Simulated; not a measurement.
# 8 CH3Cl in a periodic box: molecular dynamics, part 2 of 3

Purpose: to see how the packed molecules move, order and perhaps react. The start is relaxed first. Runs: 200 steps of 0.75 fs under a Langevin thermostat at 500 K; 180 steps of 0.5 fs under a Langevin thermostat and barostat at 500 K and 0 GPa. The molecules were packed at random to 1.012 g/cm³.

DFT PBE, plane waves, PAW, scalar-relativistic, no spin polarisation. The steps go on from the part before.

## Step 6: What the atoms did

The trajectory, every 8 steps (energies from step 0); msd is the mean square displacement from the start, the centre of mass held:

```
time (fs)  T (K)  potential energy change (meV/atom)  msd H (Å²)  msd C (Å²)  msd Cl (Å²)
      0.0    488                                 0.0       0.000       0.000        0.000
      6.0    318                                24.7       0.019       0.005        0.001
     12.0    366                                22.6       0.041       0.012        0.003
     18.0    407                                32.4       0.080       0.022        0.008
     24.0    441                                23.9       0.105       0.035        0.015
     30.0    387                                33.7       0.143       0.046        0.023
     36.0    412                                36.4       0.185       0.058        0.033
     42.0    445                                36.2       0.229       0.070        0.043
     48.0    505                                32.0       0.285       0.086        0.054
     54.0    470                                47.9       0.353       0.110        0.067
     60.0    533                                44.4       0.419       0.137        0.083
     66.0    532                                47.3       0.495       0.160        0.103
     72.0    554                                42.3       0.572       0.172        0.125
     78.0    499                                43.8       0.649       0.183        0.146
     84.0    523                                41.2       0.730       0.198        0.165
     90.0    460                                45.1       0.817       0.223        0.181
     96.0    459                                43.3       0.901       0.246        0.192
    102.0    516                                36.0       0.991       0.261        0.204
    108.0    403                                45.4       1.067       0.273        0.217
    114.0    564                                32.6       1.155       0.272        0.225
    120.0    435                                43.0       1.173       0.269        0.232
    126.0    498                                37.1       1.225       0.260        0.236
    132.0    441                                45.2       1.243       0.269        0.240
    138.0    482                                38.1       1.379       0.288        0.240
    144.0    423                                41.4       1.480       0.314        0.242
    150.0    404                                42.9       1.599       0.331        0.248
```

time (fs), T (K) and a bar:
```
      0.0        488 ######################
      6.8        294 
     12.8        375 #########
     19.5        363 ########
     26.2        463 ###################
     32.2        397 ############
     39.0        399 ############
     45.8        527 ###########################
     52.5        490 #######################
     58.5        514 #########################
     65.2        527 ###########################
     72.0        554 ##############################
     78.0        499 ########################
     84.8        495 #######################
     91.5        514 #########################
     97.5        392 ###########
    104.2        492 #######################
    111.0        355 #######
    117.8        407 #############
    123.8        472 ####################
    130.5        473 #####################
    137.2        484 ######################
    143.2        456 ###################
    150.0        404 #############
```

Pair distribution over the second half of the run:

```
r (Å)  g H–H  g C–H  g Cl–H
 0.68   0.00   0.00    0.00
 0.84   0.00   0.00    0.00
 1.00   0.00  13.60    0.00
 1.16   0.00  20.42    0.00
 1.32   0.00   0.13    0.00
 1.48   0.02   0.00    0.00
 1.64   1.77   0.00    0.00
 1.80   5.43   0.00    0.00
 1.96   1.72   0.00    0.00
 2.12   0.35   0.00    0.21
 2.28   0.29   0.00    2.85
 2.44   0.47   0.01    3.68
 2.60   0.65   0.04    0.65
 2.76   0.59   0.12    0.45
 2.92   0.52   0.52    0.75
 3.08   0.47   0.70    1.03
 3.24   0.70   0.66    1.30
 3.40   0.81   0.75    0.97
 3.56   0.80   1.05    1.21
 3.72   0.98   1.07    1.31
 3.88   1.32   1.18    0.98
 4.04   1.17   1.19    0.83
 4.20   1.05   1.11    0.99
```

First peaks of g(r) (not always the tallest), and, where a minimum follows, the mean number of second-named atoms round a first-named one up to the next minimum:

```
pair  peak (Å)  height  minimum (Å)  neighbours
 H–H      1.80     5.4         2.28         2.2
 C–H      1.08    28.4         1.40         3.0
Cl–H      2.36     4.3         2.68         3.1
```

## Step 7: Positions and forces

Positions (Å) and forces (eV/Å):

```xyz
40
Lattice="8.717 0.000 0.000 0.000 8.717 0.000 0.000 0.000 8.717" Properties=species:S:1:pos:R:3:forces:R:3 pbc="T T T" time_fs=75.0 T=570 dE=1.7039
C     1.471    3.526    6.363   -0.337    0.195    1.786
Cl    2.999    3.642    7.351   -0.583   -0.070   -0.381
H     1.607    4.014    5.424    0.341   -0.475   -1.129
H     1.022    2.540    6.503    0.608   -0.370   -0.897
H     0.721    4.139    6.841   -0.164    0.716    0.632
C     7.607    0.320    3.732   -3.569   -1.814    2.489
Cl    9.039    0.075    4.716    0.637   -0.386    0.278
H     6.821    0.847    4.472    1.594   -0.465   -2.095
H     7.922    0.738    2.820    0.048    1.127   -1.095
H     7.034   -0.680    3.481    1.346    1.449    0.512
C     8.633    3.526    1.673   -1.976   -0.832   -0.104
Cl    8.560    4.564    3.125   -0.205    0.528   -0.221
H     9.627    3.169    1.669    1.061   -0.991    0.015
H     7.817    2.723    1.833    1.453    1.032   -0.487
H     8.501    4.010    0.680   -0.336    0.337    0.766
C     4.532    7.148    8.175    0.215    1.669   -1.482
Cl    5.710    7.534    6.815   -0.386    0.095    0.009
H     4.365    8.047    8.782   -0.262   -0.179   -0.345
H     3.688    6.660    7.720   -0.661    0.136   -0.051
H     5.112    6.463    8.665    1.071   -1.875    1.854
C     3.932    1.553    2.846    1.530   -1.569   -0.583
Cl    4.021   -0.199    3.533    0.066    1.249   -0.633
H     2.909    1.691    2.600   -0.901    0.351   -0.143
H     4.340    2.181    3.603   -0.101    0.566    0.969
H     4.614    1.695    1.969   -0.637   -0.609    0.390
C     4.598    5.038    3.713   -1.117   -0.089    0.873
Cl    3.921    4.720    2.080    0.276   -0.118    0.317
H     4.780    6.098    3.775   -0.005    0.507    0.077
H     3.876    4.727    4.506    0.066    0.314   -0.678
H     5.507    4.530    3.975    0.774   -0.598   -0.626
C     8.488    7.664    8.870    0.797   -2.217    0.278
Cl    9.939    8.387    9.592    0.332    0.362    0.422
H     8.316    8.208    7.947   -0.689   -0.003    0.027
H     8.802    6.588    8.654   -0.387    1.143   -0.170
H     7.709    7.533    9.646    0.007    0.735   -0.581
C     6.400    3.719    6.802    0.542    1.584    0.712
Cl    6.545    2.022    7.358   -0.594   -0.032    0.088
H     6.654    4.407    7.704   -0.249   -0.984   -1.389
H     7.226    3.759    6.043   -0.944    0.572    0.329
H     5.364    4.059    6.445    1.336   -0.990    0.264
40
Lattice="8.717 0.000 0.000 0.000 8.717 0.000 0.000 0.000 8.717" Properties=species:S:1:pos:R:3:forces:R:3 pbc="T T T" time_fs=150.0 T=404 dE=1.7166
C     1.729    3.264    6.093   -1.091   -1.522    1.146
Cl    2.996    3.741    7.134    1.732    1.377    1.523
H     2.220    3.072    5.167   -0.315   -0.913   -0.906
H     1.266    2.476    6.733    0.187   -0.428   -1.468
H     0.933    3.953    5.983   -0.558    1.456   -0.241
C     7.415    0.142    3.966    0.337   -0.897    3.597
Cl    9.146    0.342    4.573   -1.174    0.079   -0.421
H     6.672    0.237    4.814    0.968    0.019   -0.661
H     7.141    0.770    3.215   -0.222    2.454   -2.156
H     7.349   -0.827    3.571    0.063   -1.699   -0.406
C     8.774    3.399    1.400   -1.741   -0.511    1.209
Cl    8.629    4.419    3.018   -0.059   -0.591   -1.660
H     9.800    3.109    1.376    0.844   -0.196   -0.112
H     8.112    2.480    1.584    0.870    1.330   -0.369
H     8.473    3.947    0.475    0.083   -0.005    0.971
C     4.596    6.919    7.992   -0.510    1.358   -1.691
Cl    5.949    7.415    6.833   -0.265   -0.263    0.175
H     3.704    7.605    7.642    1.330   -1.858    0.830
H     4.566    5.820    7.896   -0.710    0.603    0.033
H     4.958    7.215    8.956   -0.021    0.159    0.708
C     4.083    1.593    3.114    0.390    1.998   -0.391
Cl    3.762   -0.057    3.522    0.330   -1.016    0.516
H     3.093    2.059    2.996    0.332    0.078   -0.446
H     4.610    2.218    3.877   -0.238   -0.875    0.125
H     4.732    1.685    2.212   -0.738   -0.210    0.226
C     4.651    5.346    3.601    1.184    1.015   -0.348
Cl    3.842    4.807    2.146   -0.771   -0.361   -0.852
H     5.382    6.118    3.213   -0.581   -0.716    0.944
H     3.930    5.780    4.297    0.062    0.005    0.034
H     5.170    4.483    4.022    0.119    0.083    0.215
C     8.479    7.687    8.967   -1.494    0.243    1.576
Cl    9.951    8.461    9.695   -0.562   -0.238   -0.436
H     8.426    7.811    7.882    0.281   -0.036    0.143
H     8.443    6.637    9.325    0.366    0.302   -0.498
H     7.521    8.137    9.449    1.559   -0.249   -0.819
C     6.714    3.816    6.765    1.763   -0.565   -0.571
Cl    6.448    2.108    7.205    0.057   -0.025    0.160
H     7.457    4.313    7.415    0.205   -0.464   -0.395
H     6.958    3.842    5.686    0.256    0.121    0.483
H     5.848    4.355    6.921   -2.270    0.956    0.233
```

Reading of run 1. Against a set 500 K the second half averages 460 K with a spread of 51 K (in equilibrium 40 atoms would scatter by about 65 K, over a far longer run). Over the second half H atoms stand 1.0 Å (root mean square) from where they began, and the farthest move is 2.2 Å.

## Step 8: Run 2

180 steps of 0.5 fs under a Langevin thermostat and barostat at 500 K and 0 GPa, starting from the last frame of an earlier run, with new velocities.

Input file input.yaml:

```yaml
accuracy: low
crystal:
  lattice:
    - [8.717128, 0.0, 0.0]
    - [0.0, 8.717128, 0.0]
    - [0.0, 0.0, 8.717128]
  atoms:
    - { symbol: C, position: [0.19833338, 0.37442949, 0.6989638] }
    - { symbol: Cl, position: [0.34373613, 0.42917372, 0.81837885] }
    - { symbol: H, position: [0.25466955, 0.35241436, 0.59273867] }
    - { symbol: H, position: [0.14518983, 0.28400393, 0.77238121] }
    - { symbol: H, position: [0.10706126, 0.4534722, 0.68638481] }
    - { symbol: C, position: [0.85063073, 0.01634887, 0.45495822] }
    - { symbol: Cl, position: [1.04913667, 0.03928174, 0.52456405] }
    - { symbol: H, position: [0.76536992, 0.02715218, 0.55230533] }
    - { symbol: H, position: [0.81922955, 0.08837992, 0.36877006] }
    - { symbol: H, position: [0.84308323, -0.09485277, 0.40964792] }
    - { symbol: C, position: [1.00655458, 0.38993132, 0.16058498] }
    - { symbol: Cl, position: [0.98994151, 0.50691681, 0.34615544] }
    - { symbol: H, position: [1.12420735, 0.35667879, 0.15783604] }
    - { symbol: H, position: [0.93055338, 0.28448328, 0.18171674] }
    - { symbol: H, position: [0.97202591, 0.45284087, 0.05451024] }
    - { symbol: C, position: [0.52729834, 0.79371756, 0.91676341] }
    - { symbol: Cl, position: [0.68248321, 0.85063772, 0.78380788] }
    - { symbol: H, position: [0.42493425, 0.87239226, 0.87667989] }
    - { symbol: H, position: [0.52374251, 0.66769426, 0.9057824] }
    - { symbol: H, position: [0.56875293, 0.82773268, 1.02745423] }
    - { symbol: C, position: [0.46835783, 0.18277585, 0.35723863] }
    - { symbol: Cl, position: [0.43151742, -0.00648215, 0.40400779] }
    - { symbol: H, position: [0.35486558, 0.23625508, 0.3436504] }
    - { symbol: H, position: [0.52884117, 0.25438789, 0.44469963] }
    - { symbol: H, position: [0.54288587, 0.19331231, 0.25376511] }
    - { symbol: C, position: [0.53358286, 0.61324779, 0.41313033] }
    - { symbol: Cl, position: [0.44071665, 0.55149388, 0.24613562] }
    - { symbol: H, position: [0.6174544, 0.70188453, 0.36854618] }
    - { symbol: H, position: [0.45081054, 0.66300813, 0.49292229] }
    - { symbol: H, position: [0.59304959, 0.51430289, 0.46135099] }
    - { symbol: C, position: [0.97263948, 0.88184184, 1.02867486] }
    - { symbol: Cl, position: [1.14160744, 0.97064708, 1.1121401] }
    - { symbol: H, position: [0.96661636, 0.89602206, 0.90418192] }
    - { symbol: H, position: [0.96854817, 0.76134664, 1.06970894] }
    - { symbol: H, position: [0.86273226, 0.93348321, 1.08393619] }
    - { symbol: C, position: [0.77023211, 0.43775066, 0.77604358] }
    - { symbol: Cl, position: [0.73973482, 0.24180091, 0.82654015] }
    - { symbol: H, position: [0.85540449, 0.49479109, 0.85056528] }
    - { symbol: H, position: [0.79821557, 0.44075513, 0.65228947] }
    - { symbol: H, position: [0.67088669, 0.49960339, 0.79396844] }
basis:
  ecutwfc: 420.0
kpoints:
  mp_grid: { grid: [1, 1, 1] }
hamiltonian:
  xc: pbe
scf:
  occupations: { method: fermi_dirac, width: 0.02 }
  lower_state_search: "off"
md:
  timestep: 0.5
  n_steps: 180
  ensemble: npt_langevin
  temperature: 500.0
  initial_velocities: maxwell_boltzmann
  seed: 703492
  friction: 0.05
  pressure: 0.0
  fix_cell: [angles]
```

Started as:

```sh
$ dft run input.yaml --threads 1 --pin off --max-ram 3072MiB --backend cpu --events-out ev --progress --plain --runs-dir out
```

The log of the run (excerpt; [...] marks lines left out):

```text
Warning: md: disabling space-group detection — thermal motion breaks the input geometry's symmetry, so no spatial operation reduces the k-mesh or symmetrises the density; time reversal is kept, so that k and −k are solved as one point where they differ and the mesh holds both, and exact [...]
Warning: RAYON_NUM_THREADS=1 ignored (pool sized by the plan → 1); use --threads N
[...]
Pseudopotentials: kind: paw
Pseudopotential: C, paw, valence charge 4, recommended cutoff 420 eV (normal), C.paw
Pseudopotential: Cl, paw, valence charge 7, recommended cutoff 420 eV (normal), Cl.paw
[...]
md step    12: t =     6.00 fs  T =   523.8 K  F+E_penalty+E_count = -11032.95156275 eV  E_kin = 2.708119 eV  conserved = -11030.43296470 eV  P_inst = 0.7793 GPa  V = 663.8806 Å³  selection 1  (6 SCF iters)
[...]
md step    16: t =     8.00 fs  T =   470.3 K  F+E_penalty+E_count = -11032.96661371 eV  E_kin = 2.431520 eV  conserved = -11030.43108041 eV  P_inst = 0.2955 GPa  V = 664.9716 Å³  selection 1  (6 SCF iters)
md step    17: t =     8.50 fs  T =   476.6 K  F+E_penalty+E_count = -11032.99597120 eV  E_kin = 2.464197 eV  conserved = -11030.43097256 eV  P_inst = 0.2144 GPa  V = 665.2428 Å³  selection 2  (8 SCF iters)
```

## Step 9: More of the same log: dynamics from the last frame of the run before

The log, continued (excerpt; [...] marks lines left out):

```text
md step    18: t =     9.00 fs  T =   507.5 K  F+E_penalty+E_count = -11033.03759302 eV  E_kin = 2.623952 eV  conserved = -11030.43232111 eV  P_inst = 0.2190 GPa  V = 665.4658 Å³  selection 2  (7 SCF iters)
[...]
md step    31: t =    15.50 fs  T =   492.1 K  F+E_penalty+E_count = -11032.86993893 eV  E_kin = 2.544273 eV  conserved = -11030.43607897 eV  P_inst = 1.0945 GPa  V = 666.9083 Å³  selection 2  (6 SCF iters)
[...]
  conserved energy: peak-to-peak 1.929e-2 eV (4.822e-4 eV/atom) at the most on one of 3 selections of grids, which stood over 69.5 fs
  cell: V = 686.4992 Å³ at the end; means of 181 rows, the approach among them: V = 676.2766 Å³, P_inst = 0.5814 GPa
  mean static stress (GPa): xx 0.2070  yy 0.3396  zz -0.0624  yz 0.0454  xz 0.0890  xy -0.0278
  cell of the mean metric: 8.7024  8.7062  8.9281 Å, 90.000  90.000  90.000°
  the result is of one more SCF, on plane waves selected at the last cell: its energy does not rank with the rows'
```

It took 14 min on 1 thread of Intel Xeon Platinum 8259CL at 2.50GHz (Skylake/Cascade Lake), shared host; peak memory 0.69 GiB.

## Step 10: Frames and traces

The trajectory, every 7 steps (energies from step 0); msd is the mean square displacement from the start, the centre of mass held:

```
time (fs)  T (K)  potential energy change (meV/atom)  conserved energy change (meV/atom)  volume (Å³/atom)  pressure (GPa)  msd H (Å²)  msd C (Å²)  msd Cl (Å²)
      0.0    488                                 0.0                                0.00             16.56             0.7       0.000       0.000        0.000
      3.5    475                                -5.7                                0.03             16.57             0.8       0.010       0.002        0.000
      7.0    485                                -6.4                                0.01             16.61             0.6       0.031       0.006        0.001
     10.5    518                                -9.8                               -0.07             16.65             0.6       0.058       0.011        0.002
     14.0    505                                -0.6                                0.05             16.66             1.6       0.083       0.015        0.003
     17.5    477                                 1.8                                0.01             16.71             0.6       0.105       0.020        0.005
     21.0    549                                 1.8                                0.00             16.77             0.7       0.113       0.026        0.008
     24.5    511                                 6.2                                0.09             16.83             0.9       0.120       0.032        0.012
     28.0    578                                -2.7                               -0.08             16.86             0.8       0.131       0.038        0.016
     31.5    540                                -0.9                               -0.11             16.86            -0.7       0.150       0.043        0.021
     35.0    419                                14.8                                0.01             16.83            -0.4       0.174       0.047        0.025
     38.5    591                                -1.9                               -0.19             16.78             1.3       0.185       0.051        0.029
     42.0    491                                -1.0                               -0.06             16.79            -0.7       0.207       0.056        0.033
     45.5    405                                 6.2                               -0.05             16.79            -1.0       0.234       0.060        0.037
     49.0    539                                 4.7                               -0.24             16.78             1.7       0.257       0.063        0.039
     52.5    500                                 5.6                               -0.12             16.83             0.8       0.287       0.067        0.040
     56.0    386                                 3.7                                0.12             16.92            -0.3       0.291       0.067        0.041
     59.5    588                               -17.3                               -0.15             17.02             1.1       0.286       0.066        0.042
     63.0    498                                -5.1                                0.00             17.12             1.7       0.298       0.065        0.044
     66.5    497                                 9.2                                0.04             17.20            -0.3       0.318       0.068        0.047
     70.0    626                                -5.1                               -0.24             17.25             0.4       0.347       0.074        0.052
     73.5    552                                 3.8                               -0.03             17.23             2.0       0.387       0.079        0.058
     77.0    563                                -0.5                               -0.02             17.20            -0.1       0.426       0.084        0.064
     80.5    631                                -9.8                               -0.21             17.20             0.4       0.447       0.088        0.072
     84.0    523                                 1.5                               -0.03             17.17             2.0       0.451       0.092        0.079
     87.5    463                                 2.4                                0.01             17.16             0.4       0.462       0.098        0.086
     90.0    531                                -5.8                               -0.10             17.16            -0.6       0.477       0.101        0.090
```

time (fs), T (K) and a bar:
```
      0.0        488 ###########
      4.0        485 ##########
      8.0        470 #########
     11.5        429 #####
     15.5        492 ###########
     19.5        494 ###########
     23.5        490 ###########
     27.5        593 #####################
     31.5        540 ################
     35.0        419 ####
     39.0        571 ###################
     43.0        484 ##########
     47.0        506 ############
     51.0        392 #
     55.0        380 
     58.5        581 ####################
     62.5        507 #############
     66.5        497 ############
     70.5        641 ##########################
     74.5        684 ##############################
     78.5        530 ###############
     82.0        551 #################
     86.0        543 ################
     90.0        531 ###############
```

Pair distribution over the second half of the run:

```
r (Å)  g H–H  g C–H  g Cl–H
 0.68   0.00   0.00    0.00
 0.84   0.00   0.00    0.00
 1.00   0.00  14.76    0.00
 1.16   0.00  20.59    0.00
 1.32   0.00   0.08    0.00
 1.48   0.02   0.00    0.00
 1.64   1.47   0.00    0.00
 1.80   5.96   0.00    0.00
 1.96   1.62   0.00    0.00
 2.12   0.02   0.00    0.52
 2.28   0.13   0.00    3.27
 2.44   0.41   0.00    3.66
 2.60   0.77   0.00    0.58
 2.76   0.87   0.14    0.46
 2.92   0.59   0.21    1.03
 3.08   0.44   0.34    1.00
 3.24   0.56   0.65    0.94
 3.40   0.65   1.21    0.66
 3.56   0.89   1.44    0.94
 3.72   0.94   0.91    1.13
 3.88   0.79   0.90    1.06
 4.04   1.19   0.96    0.91
 4.20   1.26   1.08    1.03
```

First peaks of g(r) (not always the tallest), and, where a minimum follows, the mean number of second-named atoms round a first-named one up to the next minimum:

```
pair  peak (Å)  height  minimum (Å)  neighbours
 H–H      1.80     6.0         2.12         2.0
 C–H      1.08    29.6         1.40         3.0
Cl–H      2.36     4.4         2.68         3.2
```

(Continued in part 3 of 3.)
